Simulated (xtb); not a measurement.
# CH7Ge2O (SMILES [CH3][GeH2][O][GeH2]) at GFN2-xTB

What is the vertical ionisation energy of CH7Ge2O at GFN2-xTB? 

Program for the calculation: xtb 6.7.1.

13 further runs of the same task are left out: 13 set aside as unsound or not needed.

### Step 1. The molecule

CH7Ge2O: 11 atoms, total charge 0, spin state doublet. As SMILES, `[CH3][GeH2][O][GeH2]`. Geometry: a GFN2-xTB relaxation, a rough one for these elements and not checked as a minimum. This is one conformer, not always the lowest.

Bond lengths: C1–Ge2 1.968 Å, Ge2–O3 1.743 Å, O3–Ge4 1.761 Å, C1–H5 1.088 Å, C1–H6 1.088 Å, C1–H7 1.087 Å, Ge2–H8 1.509 Å, Ge2–H9 1.510 Å, Ge4–H10 1.603 Å, Ge4–H11 1.605 Å. Some angles: C1–Ge2–O3 109.2°, Ge2–O3–Ge4 159.1°, C1–Ge2–H8 114.2°, C1–Ge2–H9 114.0°, O3–Ge2–H8 103.8°, O3–Ge2–H9 104.6°, Ge2–C1–H5 110.4°, Ge2–C1–H6 110.3°, Ge2–C1–H7 110.6°, O3–Ge4–H10 98.7°.

### Step 2. Energy and forces at GFN2-xTB

struc.xyz reads:

```xyz
11
start
C     -0.58242000     1.82971000     0.12008000
Ge    -0.94609000    -0.00041000    -0.50553000
O      0.39345000    -1.03093000    -0.07764000
Ge     1.90332000    -1.53947000     0.67211000
H     -0.46985000     1.84602000     1.20199000
H      0.33570000     2.20637000    -0.32651000
H     -1.39715000     2.49639000    -0.15088000
H     -1.03721000    -0.13449000    -2.00607000
H     -2.14651000    -0.64512000     0.14573000
H      2.58116000    -2.24134000    -0.60002000
H      1.36559000    -2.78673000     1.52673000
```

On the command line:

```sh
$ xtb --gfn 2 --grad -u 1 -- struc.xyz > xtb.out 2> xtb.err
```

The program printed:

```text
* xtb version 6.7.1
[...]
          :  # basis functions                  35          :
[...]
          :  # electrons                        25          :
[...]
          :  Hamiltonian                  GFN2-xTB          :
[...]
          :  net charge                          0          :
          :  unpaired electrons                  1          :
[...]
   *** convergence criteria satisfied after 13 iterations ***
[...]
         ::                     SUMMARY                     ::
         :::::::::::::::::::::::::::::::::::::::::::::::::::::
         :: total energy             -13.619113630942 Eh    ::
         :: gradient norm              0.000952971520 Eh/a0 ::
         :: HOMO-LUMO gap              5.156048827744 eV    ::
         ::.................................................::
         :: SCC energy               -13.702736775781 Eh    ::
         :: -> isotropic ES            0.014229104395 Eh    ::
         :: -> anisotropic ES         -0.002013845889 Eh    ::
         :: -> anisotropic XC          0.003717863312 Eh    ::
         :: -> dispersion             -0.006251103885 Eh    ::
         :: repulsion energy           0.083623144839 Eh    ::
         :: add. restraining           0.000000000000 Eh    ::
         :: total charge              -0.000000000000 e     ::
         :::::::::::::::::::::::::::::::::::::::::::::::::::::
[...]
        13        1.0000           -0.3445720              -9.3763 (HOMO)
        14                         -0.1550907              -4.2202 (LUMO)
[...]
     #   Z          covCN         q      C6AA      α(0)
     1   6 C        3.662    -0.147    23.655     6.978
     2  32 Ge       3.564     0.236   167.996    23.325
     3   8 O        1.561    -0.419    21.279     6.224
     4  32 Ge       2.596     0.263   216.007    28.732
     5   1 H        0.925     0.059     2.208     2.324
     6   1 H        0.925     0.060     2.203     2.321
     7   1 H        0.925     0.048     2.346     2.395
     8   1 H        0.936    -0.015     3.325     2.851
     9   1 H        0.936    -0.016     3.357     2.865
    10   1 H        0.897    -0.034     3.722     3.019
    11   1 H        0.896    -0.036     3.765     3.036
[...]
     #   Z sym  total        # sym  WBO       # sym  WBO       # sym  WBO
 ---------------------------------------------------------------------------
     1   6 C    3.991 --     7 H    0.971     5 H    0.962     6 H    0.962
                             2 Ge   0.903
     2  32 Ge   3.701 --     3 O    1.042     1 C    0.903     9 H    0.819
                             8 H    0.819
     3   8 O    2.373 --     4 Ge   1.120     2 Ge   1.042
     4  32 Ge   2.794 --     3 O    1.120    11 H    0.812    10 H    0.812
     5   1 H    0.996 --     1 C    0.962
     6   1 H    0.996 --     1 C    0.962
     7   1 H    0.998 --     1 C    0.971
     8   1 H    1.000 --     2 Ge   0.819
     9   1 H    1.000 --     2 Ge   0.819
    10   1 H    0.972 --     4 Ge   0.812    11 H    0.104
    11   1 H    0.972 --     4 Ge   0.812    10 H    0.104
[...]
molecular dipole:
                 x           y           z       tot (Debye)
 q only:        0.074       0.575       0.208
   full:        0.018       0.867       0.252       2.295
molecular quadrupole (traceless):
[...]
          | TOTAL ENERGY              -13.619113630942 Eh   |
          | GRADIENT NORM               0.000952971520 Eh/α |
          | HOMO-LUMO GAP               5.156048827744 eV   |
           -------------------------------------------------
[...]
```

Standard error:

```text
normal termination of xtb
```

Wall time 0.071 s (1 thread of Intel Xeon Platinum 8175M at 2.50GHz (Skylake/Cascade Lake), shared host).

### Step 3. The singlet cation

input.xyz reads:

```xyz
11
start
C     -0.58242     1.82971     0.12008
Ge    -0.94609    -0.00041    -0.50553
O      0.39345    -1.03093    -0.07764
Ge     1.90332    -1.53947     0.67211
H     -0.46985     1.84602     1.20199
H      0.33570     2.20637    -0.32651
H     -1.39715     2.49639    -0.15088
H     -1.03721    -0.13449    -2.00607
H     -2.14651    -0.64512     0.14573
H      2.58116    -2.24134    -0.60002
H      1.36559    -2.78673     1.52673
```

On the command line:

```sh
$ xtb --json --grad --chrg 1 -- input.xyz | tee run.log
```

The program printed:

```text
* xtb version 6.7.1
[...]
          :  # basis functions                  35          :
[...]
          :  # electrons                        24          :
[...]
          :  Hamiltonian                  GFN2-xTB          :
[...]
          :  net charge                          1          :
          :  unpaired electrons                  0          :
[...]
   *** convergence criteria satisfied after 15 iterations ***
[...]
         ::                     SUMMARY                     ::
         :::::::::::::::::::::::::::::::::::::::::::::::::::::
         :: total energy             -13.161202380099 Eh    ::
         :: gradient norm              0.076902375856 Eh/a0 ::
         :: HOMO-LUMO gap              0.581556592632 eV    ::
         ::.................................................::
         :: SCC energy               -13.244825524938 Eh    ::
         :: -> isotropic ES            0.078001125828 Eh    ::
         :: -> anisotropic ES         -0.005019226242 Eh    ::
         :: -> anisotropic XC          0.005348493392 Eh    ::
         :: -> dispersion             -0.005151768881 Eh    ::
         :: repulsion energy           0.083623144839 Eh    ::
         :: add. restraining           0.000000000000 Eh    ::
         :: total charge               1.000000000000 e     ::
         :::::::::::::::::::::::::::::::::::::::::::::::::::::
[...]
        12        2.0000           -0.5863346             -15.9550 (HOMO)
        13        0.0000           -0.5649628             -15.3734 (LUMO)
[...]
     #   Z          covCN         q      C6AA      α(0)
     1   6 C        3.662    -0.139    23.481     6.952
     2  32 Ge       3.564     0.246   167.784    23.310
     3   8 O        1.561    -0.312    19.272     5.923
     4  32 Ge       2.596     0.398   212.396    28.491
     5   1 H        0.925     0.112     1.678     2.026
     6   1 H        0.925     0.113     1.675     2.024
     7   1 H        0.925     0.117     1.634     1.999
     8   1 H        0.936     0.078     2.000     2.211
     9   1 H        0.936     0.071     2.077     2.254
    10   1 H        0.897     0.159     1.336     1.809
    11   1 H        0.896     0.157     1.349     1.817
[...]
     #   Z sym  total        # sym  WBO       # sym  WBO       # sym  WBO
 ---------------------------------------------------------------------------
     1   6 C    3.982 --     7 H    0.941     6 H    0.938     5 H    0.938
                             2 Ge   0.868     4 Ge   0.118
     2  32 Ge   3.549 --     3 O    0.888     1 C    0.868     9 H    0.787
                             8 H    0.777
     3   8 O    2.522 --     4 Ge   1.366     2 Ge   0.888
     4  32 Ge   2.934 --     3 O    1.366    11 H    0.660    10 H    0.660
                             1 C    0.118
     5   1 H    0.987 --     1 C    0.938
     6   1 H    0.987 --     1 C    0.938
     7   1 H    0.985 --     1 C    0.941
     8   1 H    0.994 --     2 Ge   0.777
     9   1 H    0.995 --     2 Ge   0.787
    10   1 H    0.973 --     4 Ge   0.660    11 H    0.172
[...]
molecular dipole:
                 x           y           z       tot (Debye)
 q only:        1.314      -1.221       0.433
   full:        2.031      -0.964       0.898       6.153
molecular quadrupole (traceless):
[...]
          | TOTAL ENERGY              -13.161202380099 Eh   |
          | GRADIENT NORM               0.076902375856 Eh/α |
          | HOMO-LUMO GAP               0.581556592632 eV   |
           -------------------------------------------------
[...]
```

Standard error:

```text
normal termination of xtb
```

Wall time 0.076 s (1 thread of Intel Xeon Platinum 8175M at 2.50GHz (Skylake/Cascade Lake), shared host).

### Step 4. What came out

At GFN2-xTB:

```
                                          quantity          value
                     doublet CH7Ge2O: total energy   -13.61911 Eh
                    doublet CH7Ge2O: dipole moment         2.29 D
      doublet CH7Ge2O: HOMO energy (partly filled)       -9.38 eV
                      doublet CH7Ge2O: LUMO energy       -4.22 eV
                doublet CH7Ge2O: dispersion energy  -16.41 kJ/mol
         doublet CH7Ge2O: largest force on an atom     0.028 eV/Å
   doublet CH7Ge2O: mean polarisability (D4 model)     84.1 bohr³
                      singlet cation: total energy   -13.16120 Eh
                       singlet cation: HOMO energy      -15.96 eV
                       singlet cation: LUMO energy      -15.37 eV
                     singlet cation: HOMO–LUMO gap        0.58 eV
                 singlet cation: dispersion energy  -13.53 kJ/mol
          singlet cation: largest force on an atom     2.468 eV/Å
    singlet cation: mean polarisability (D4 model)     78.8 bohr³
vertical ionisation energy (to the singlet cation)      12.460 eV
```

**Reading.** The vertical ionisation energy comes to 12.46 eV (287 kcal/mol). Only the singlet of the ionised species was computed; a triplet could lie lower. No empirical shift is applied, and without it xTB methods put this difference several eV too high.
